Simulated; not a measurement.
# GaHClO (SMILES [O][GaH][Cl]): UMP2/def2-SVPD

What is the vertical doublet–quartet gap of GaHClO at UMP2/def2-SVPD? 

Program for the calculation: unnamed code.

70 further runs of the same task are left out: 1 that didn't finish, 69 set aside as unsound or not needed. Runs told in other sessions of the task aren't counted.

### 1 Starting point

GaHClO has 4 atoms, charge 0, and is taken as a doublet. As SMILES, `[O][GaH][Cl]`. The shape is that of a PBE0-D4/def2-TZVP optimisation.

Bond lengths: O1–Ga2 1.796 Å, Ga2–Cl3 2.128 Å, Ga2–H4 1.543 Å. Angles: O1–Ga2–Cl3 112.7°, O1–Ga2–H4 122.7°, Cl3–Ga2–H4 124.6°.

### 2 A single-point energy at UMP2/def2-SVPD

molecule.yaml

```yaml
crystal:
  periodic: [false, false, false]
  atoms:
    - symbol: O
      position_ang: [-1.739800, -0.117700, -0.212200]
    - symbol: Ga
      position_ang: [0.030900, 0.144300, -0.061200]
    - symbol: Cl
      position_ang: [1.050700, -1.557300, 0.708800]
    - symbol: H
      position_ang: [0.713700, 1.470500, -0.455700]
basis:
  gaussian:
    orbitals: def2-SVPD
magnetization:
  spin_polarized: true
  initial_magnetization: 1
correlation:
  method: mp2
  frozen_orbitals: {Cl: 5, Ga: 9, H: 0, O: 1}
accuracy: high
```

The run is started by

```console
$ dft run molecule.yaml --threads 1 --pin off --max-ram 3480MiB --events-out events.jsonl --progress --plain --runs-dir runs
```

Log:

```text
Warning: RAYON_NUM_THREADS=1 ignored (pool sized by the plan → 1); use --threads N
Functional definition: HF
  name "HF"
  exchange = exact_x
  correlation = 0
1788 factors; integrals over basis functions are off by at most 4.1e-9 eV
mean field evaluation 1: about -66868.3503 eV, gradient 3.7e1 eV
mean field evaluation 2: about -66868.3840 eV, gradient 3.7e1 eV
mean field evaluation 4: about -66877.9075 eV, gradient 9.3e0 eV
mean field evaluation 8: about -66879.5056 eV, gradient 1.2e0 eV
mean field evaluation 16: about -66879.6618 eV, gradient 3.1e-3 eV
mean field evaluation 32: about -66879.6380 eV, gradient 2.1e0 eV
mean field evaluation 64: about -66871.3749 eV, gradient 9.1e0 eV
mean field evaluation 96: about -66879.4525 eV, gradient 1.2e0 eV
mean field -66879.66176183 eV, -2457.7822370844 hartree, gradient 2.7e-8 eV, S^2 0.759593; 3 other end points of the search recorded, 0 dependent functions left out
15 core orbitals not correlated: weight in the atoms' cores, before any rotation towards them, 1.000 or more for the frozen orbitals, at most 0.000 for the correlated occupied ones
reference -66879.66176183 eV, -2457.7822370844 hartree; 14, 13 occupied and 67, 68 virtual orbitals, 1788 factors
second order -13.70083542 eV of doubles, -0.00000000 eV of singles
Total energy: -66893.36259725 eV, -2458.2857334993 hartree
```

Run time: 12 s. Hardware: 1 thread of Arm Neoverse V2, shared host; peak memory 0.52 GiB.

### 3 The quartet

input.yaml

```yaml
crystal:
  periodic: [false, false, false]
  atoms:
    - {symbol: O, position_ang: [-1.739800, -0.117700, -0.212200]}
    - {symbol: Ga, position_ang: [0.030900, 0.144300, -0.061200]}
    - {symbol: Cl, position_ang: [1.050700, -1.557300, 0.708800]}
    - {symbol: H, position_ang: [0.713700, 1.470500, -0.455700]}
basis:
  gaussian: {orbitals: def2-SVPD}
magnetization: {spin_polarized: true, initial_magnetization: 3}
correlation: {method: mp2, frozen_orbitals: {Cl: 5, Ga: 9, H: 0, O: 1}}
accuracy: high
```

The run is started by

```console
$ dft run input.yaml --threads 1 --pin off --max-ram 3480MiB --events-out events.jsonl --progress --plain --runs-dir runs
```

Log, cut to the lines that bear on the results:

```text
Warning: RAYON_NUM_THREADS=1 ignored (pool sized by the plan → 1); use --threads N
[... 2 set-up lines as earlier in the session ...]
[...]
1788 factors; integrals over basis functions are off by at most 4.1e-9 eV
[...]
mean field -66874.27448831 eV, -2457.5842584341 hartree, gradient 1.9e-8 eV, S^2 3.789484; 13 other end points of the search recorded, 0 dependent functions left out
15 core orbitals not correlated: weight in the atoms' cores, before any rotation towards them, 1.000 or more for the frozen orbitals, at most 0.000 for the correlated occupied ones
reference -66874.27448831 eV, -2457.5842584341 hartree; 15, 12 occupied and 66, 69 virtual orbitals, 1788 factors
second order -12.58017196 eV of doubles, -0.00000000 eV of singles
Total energy: -66886.85466027 eV, -2458.0465712266 hartree
```

Run time: 71 s. Hardware: 1 thread of Arm Neoverse V2, shared host; peak memory 0.52 GiB.

### 4 Outcome

Level: UMP2/def2-SVPD, 15 core orbitals frozen.

```
                                             quantity           value
                                doublet: total energy  -2458.28573 Eh
doublet: correlation energy (15 core orbitals frozen)      -503.5 mEh
           doublet: ⟨S²⟩ of the reference determinant           0.760
                                quartet: total energy  -2458.04657 Eh
quartet: correlation energy (15 core orbitals frozen)      -462.3 mEh
           quartet: ⟨S²⟩ of the reference determinant           3.789
     vertical energy of the quartet above the doublet        6.508 eV
```

What this shows: At this shape the quartet lies 6.51 eV (628 kJ/mol) above the doublet.
